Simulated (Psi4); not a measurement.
# MoO3 (SMILES [O]=[Mo](=[O])=[O]): TPSS/def2-SV(P) (core potential, sweep point 1)

Aim: the vertical ionisation energy of MoO3 at TPSS/def2-SV(P) (core potential, sweep point 1), from 2 runs. 

The calculation is run with Psi4 1.11.

## (1) Starting point

MoO3 has 4 atoms, charge 0, and is taken as a singlet. As SMILES, `[O]=[Mo](=[O])=[O]`. Geometry: relaxed at PBE0-D4/def2-TZVP.

Bond lengths: O1–Mo2 1.692 Å, Mo2–O3 1.692 Å, Mo2–O4 1.692 Å. Angles: O1–Mo2–O3 110.3°, O1–Mo2–O4 110.3°, O3–Mo2–O4 110.3°.

## (2) A single-point energy at TPSS/def2-SV(P) (core potential, sweep point 1)

File run.py:

```python
import psi4

psi4.set_memory(1600000000)
psi4.set_num_threads(1)
psi4.set_output_file('output.dat', False)

m = psi4.geometry("""
O     -1.82925489    -0.28308097     2.38577923
Mo    -0.26097118    -0.63589284    -0.37851214
O      2.84781727    -1.14819759     0.16780768
O     -0.65233346     1.95322092    -2.21362518
units bohr
symmetry c1
""")

psi4.set_options({
    'puream': True,
    'scf_type': 'pk',
    'dft_radial_points': 99,
    'dft_spherical_points': 590,
})

e_tot = psi4.energy("tpss/def2-SV(P)")
print(f'tpss/def2-SV(P) energy: {e_tot:.10f} Eh')
for k, v in sorted(psi4.core.scalar_variables().items()):
    print(f'{k:45s} {v:18.10f}')
```

Started as:

```
$ python run.py
```

output.dat:

```text
[...]
    !!!  WARNING: ECP capability is in beta. Please check occupations closely.  !!!
[...]
  Running in c1 symmetry.
[...]
  Nuclear repulsion =  141.662163929513753
[...]
  Multiplicity = 1
[...]
  Nalpha       = 19
  Nbeta        = 19
[...]
    Number of basis functions: 66
[...]
   @RKS iter   1:  -292.27620992246801    6.39910e-01   2.77035e-02 DIIS/ADIIS
[...]
   @RKS iter  12:  -293.76814779142330   -3.81744e-08   4.72893e-07 DIIS
[...]
    Orbital Energies [Eh]
    ---------------------
    Doubly Occupied:
       1A    -18.920105     2A    -18.920092     3A    -18.920084
       4A     -2.578117     5A     -1.617321     6A     -1.617309
       7A     -1.609545     8A     -0.857558     9A     -0.842798
      10A     -0.842783    11A     -0.398253    12A     -0.398246
      13A     -0.376811    14A     -0.376792    15A     -0.370319
      16A     -0.303077    17A     -0.282850    18A     -0.282850
      19A     -0.271133
[...]
  @RKS Final Energy:  -293.76814779142330
   => Energetics <=
    Nuclear Repulsion Energy =            141.6621639295137527
    One-Electron Energy =                -708.3345072078626572
    Two-Electron Energy =                 306.4718642882328368
    DFT Exchange-Correlation Energy =     -33.5676688013072351
    Empirical Dispersion Energy =           0.0000000000000000
    VV10 Nonlocal Energy =                  0.0000000000000000
    Total Energy =                       -293.7681477914233028
[...]
 Multipole Moments:
 ------------------------------------------------------------------------------------
     Multipole            Electronic (a.u.)      Nuclear  (a.u.)        Total (a.u.)
 ------------------------------------------------------------------------------------
 L = 1.  Multiply by 2.5417464519 to convert [e a0] to [Debye]
 Dipole X            :         -5.1188776            4.4055885           -0.7132891
 Dipole Y            :        -10.8226321            9.3146936           -1.5079385
 Dipole Z            :         -6.5726663            5.6567727           -0.9158935
 Magnitude           :                                                    1.9030294
[...]
```

Standard output:

```text
tpss/def2-SV(P) energy: -293.7681477914 Eh
CURRENT ENERGY                                   -293.7681477914
CURRENT REFERENCE ENERGY                         -293.7681477914
DD SOLVATION ENERGY                                 0.0000000000
DFT FUNCTIONAL TOTAL ENERGY                      -293.7681477914
DFT TOTAL ENERGY                                 -293.7681477914
DFT VV10 ENERGY                                     0.0000000000
DFT XC ENERGY                                     -33.5676688013
GRID ELECTRONS ALPHA                               19.0000001288
GRID ELECTRONS BETA                                19.0000001288
GRID ELECTRONS TOTAL                               38.0000002576
NUCLEAR REPULSION ENERGY                          141.6621639295
ONE-ELECTRON ENERGY                              -708.3345072079
PCM POLARIZATION ENERGY                             0.0000000000
PE ENERGY                                           0.0000000000
SCF ITERATION ENERGY                             -293.7681477914
SCF ITERATIONS                                     12.0000000000
SCF TOTAL ENERGY                                 -293.7681477914
TWO-ELECTRON ENERGY                               306.4718642882
XC GRID RADIAL POINTS                              99.0000000000
XC GRID SPHERICAL POINTS                          590.0000000000
XC GRID TOTAL POINTS                           225736.0000000000
```

It took 21 s on 1 thread of Intel Xeon Platinum 8259CL at 2.50GHz (Skylake/Cascade Lake), shared host; peak memory 1.1 GiB.

## (3) The doublet cation at the same level

File calc.py:

```python
import psi4

psi4.set_memory('1600 MB')
psi4.set_num_threads(1)
psi4.set_output_file('psi4.out', False)

mol = psi4.geometry("""
1 2
O     -1.82925489    -0.28308097     2.38577923
Mo    -0.26097118    -0.63589284    -0.37851214
O      2.84781727    -1.14819759     0.16780768
O     -0.65233346     1.95322092    -2.21362518
units au
symmetry c1
""")

psi4.set_options({
    'reference': 'uks',
    'puream': True,
    'scf_type': 'pk',
    'dft_radial_points': 99,
    'dft_spherical_points': 590,
    'maxiter': 100,
})

e = psi4.energy('tpss/def2-SV(P)', molecule=mol)
print(f'total energy {e:.8f} hartree = {e * 27.211386:.5f} eV')
for k, v in sorted(psi4.core.scalar_variables().items()):
    print(f'{k:45s} {v:18.10f}')
```

Started as:

```
$ python calc.py
```

psi4.out:

```text
[...]
    !!!  WARNING: ECP capability is in beta. Please check occupations closely.  !!!
[...]
  Running in c1 symmetry.
[...]
  Nuclear repulsion =  141.662163929513753
[...]
  Multiplicity = 2
[...]
  Nalpha       = 19
  Nbeta        = 18
[...]
    Number of basis functions: 66
[...]
   @UKS iter   1:  -292.11457083167727    8.01549e-01   2.42423e-02 ADIIS/DIIS
[...]
   @UKS iter  19:  -293.36485779877955   -1.95143e-09   3.24405e-07 DIIS
[...]
   @S^2 Observed:                7.720602249E-01
[...]
    Orbital Energies [Eh]
    ---------------------
    Alpha Occupied:
       1A    -19.235807     2A    -19.235801     3A    -19.235756
       4A     -2.864155     5A     -1.904907     6A     -1.904904
       7A     -1.891479     8A     -1.164902     9A     -1.149717
      10A     -1.149687    11A     -0.696569    12A     -0.696550
      13A     -0.661202    14A     -0.661197    15A     -0.654793
      16A     -0.594409    17A     -0.591336    18A     -0.583027
      19A     -0.583019
    Alpha Virtual:
      20A     -0.446203    21A     -0.394018    22A     -0.394010
      23A     -0.288033    24A     -0.288028    25A     -0.246052
[...]
  @UKS Final Energy:  -293.36485779877955
   => Energetics <=
    Nuclear Repulsion Energy =            141.6621639295137527
    One-Electron Energy =                -697.2395731350845836
    Two-Electron Energy =                 295.3893519065094893
    DFT Exchange-Correlation Energy =     -33.1768004997182331
    Empirical Dispersion Energy =           0.0000000000000000
    VV10 Nonlocal Energy =                  0.0000000000000000
    Total Energy =                       -293.3648577987795534
[...]
 Multipole Moments:
 ------------------------------------------------------------------------------------
     Multipole            Electronic (a.u.)      Nuclear  (a.u.)        Total (a.u.)
 ------------------------------------------------------------------------------------
 L = 1.  Multiply by 2.5417464519 to convert [e a0] to [Debye]
 Dipole X            :         -4.9599195            4.4055885           -0.5543310
 Dipole Y            :        -10.4872205            9.3146936           -1.1725269
 Dipole Z            :         -6.3684716            5.6567727           -0.7116989
 Magnitude           :                                                    1.4793977
[...]
```

The script printed:

```text
total energy -293.36485780 hartree = -7982.86438 eV
CURRENT ENERGY                                   -293.3648577988
CURRENT REFERENCE ENERGY                         -293.3648577988
DD SOLVATION ENERGY                                 0.0000000000
DFT FUNCTIONAL TOTAL ENERGY                      -293.3648577988
DFT TOTAL ENERGY                                 -293.3648577988
DFT VV10 ENERGY                                     0.0000000000
DFT XC ENERGY                                     -33.1768004997
GRID ELECTRONS ALPHA                               19.0000001450
GRID ELECTRONS BETA                                18.0000000668
GRID ELECTRONS TOTAL                               37.0000002117
NUCLEAR REPULSION ENERGY                          141.6621639295
ONE-ELECTRON ENERGY                              -697.2395731351
PCM POLARIZATION ENERGY                             0.0000000000
PE ENERGY                                           0.0000000000
SCF ITERATION ENERGY                             -293.3648577988
SCF ITERATIONS                                     19.0000000000
SCF TOTAL ENERGY                                 -293.3648577988
TWO-ELECTRON ENERGY                               295.3893519065
XC GRID RADIAL POINTS                              99.0000000000
XC GRID SPHERICAL POINTS                          590.0000000000
XC GRID TOTAL POINTS                           225736.0000000000
```

Wall time 47 s (1 thread of Intel Xeon Platinum 8259CL at 2.50GHz (Skylake/Cascade Lake), shared host); peak memory 1.1 GiB.

## (4) Results

At TPSS/def2-SV(P) (core potential, sweep point 1):

| quantity | value |
| --- | --- |
| singlet MoO3: total energy | -293.76815 Eh |
| singlet MoO3: dipole moment | 4.84 D |
| singlet MoO3: HOMO energy | -7.38 eV |
| singlet MoO3: LUMO energy | -5.28 eV |
| singlet MoO3: HOMO–LUMO gap | 2.10 eV |
| doublet cation: total energy | -293.36486 Eh |
| doublet cation: HOMO energy (highest over α and β) | -15.14 eV |
| doublet cation: LUMO energy (lowest over α and β) | -14.57 eV |
| doublet cation: ⟨S²⟩ | 0.772 |
| vertical ionisation energy (to the doublet cation) | 10.974 eV |

In words: Removing an electron at fixed nuclei costs 10.97 eV (253 kcal/mol). The negative HOMO energy of the first species, 7.38 eV, lies 3.60 eV below that difference.
